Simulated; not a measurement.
# TlCl3: the cost of one run

Computed with an electronic-structure code (DFT PBE, scalar-relativistic, plane waves, PAW, unless a step's input says otherwise).

1 further run of the same task is left out (it didn't finish).

### 1 Starting point

The structure is tetragonal, space group P4/mmm (No. 123). The conventional cell has a = 4.603 Å, b = 4.603 Å, c = 4.627 Å, α = 90.00°, β = 90.00°, γ = 90.00°. Tl (site symmetry 4/mmm) is surrounded by 12 Cl at 3.25 to 3.26 Å. Cl (site symmetry mmm) is surrounded by 8 Cl at 3.25 to 3.26 Å and 4 Tl at 3.26 Å. Around Cl (site symmetry 4/mmm) lie 4 Tl at 3.25 Å and 8 Cl at 3.26 Å.

Structure file:

```
Tl Cl
1.0
     4.60281    0.00000    0.00000
     0.00000    4.60281    0.00000
     0.00000    0.00000    4.62744
Tl Cl
1 3
Direct
  0.00000 0.00000 0.00000
  0.00000 0.50000 0.50000
  0.50000 0.00000 0.50000
  0.50000 0.50000 0.00000
```

The cell is invented: species swapped into a database cell of CdAu3 (P4/mmm, No. 123), with Tl on the Cd sites and Cl on the Au sites. The dimensions are guesses.

### 2 The guess as it stands, on a coarse mesh

Input file input.yaml:

```yaml
crystal:
  lattice:
    - [4.60281036, 0.0, 0.0]
    - [0.0, 4.60281036, 0.0]
    - [0.0, 0.0, 4.62744209]
  atoms:
    - { symbol: Tl, position: [0.0, 0.0, 0.0] }
    - { symbol: Cl, position: [0.0, 0.5, 0.5] }
    - { symbol: Cl, position: [0.5, 0.0, 0.5] }
    - { symbol: Cl, position: [0.5, 0.5, 0.0] }
basis:
  ecutwfc: 420
kpoints:
  mp_grid: { grid: [4, 4, 4] }
hamiltonian:
  xc: pbe
scf:
  occupations: { method: gaussian, width: 0.1 }
  lower_state_search: "off"
output:
  forces: true
  stress: true
  eigenvalues: true
```

The run is started by

```console
$ dft run input.yaml --threads 1 --pin off --max-ram 2048MiB --backend cpu --events-out ev --progress --plain --runs-dir out
```

What time and memory should one allow on 1 thread of Arm Neoverse N1, shared host?

About 3.3 s, with a peak of 0.33 GiB.
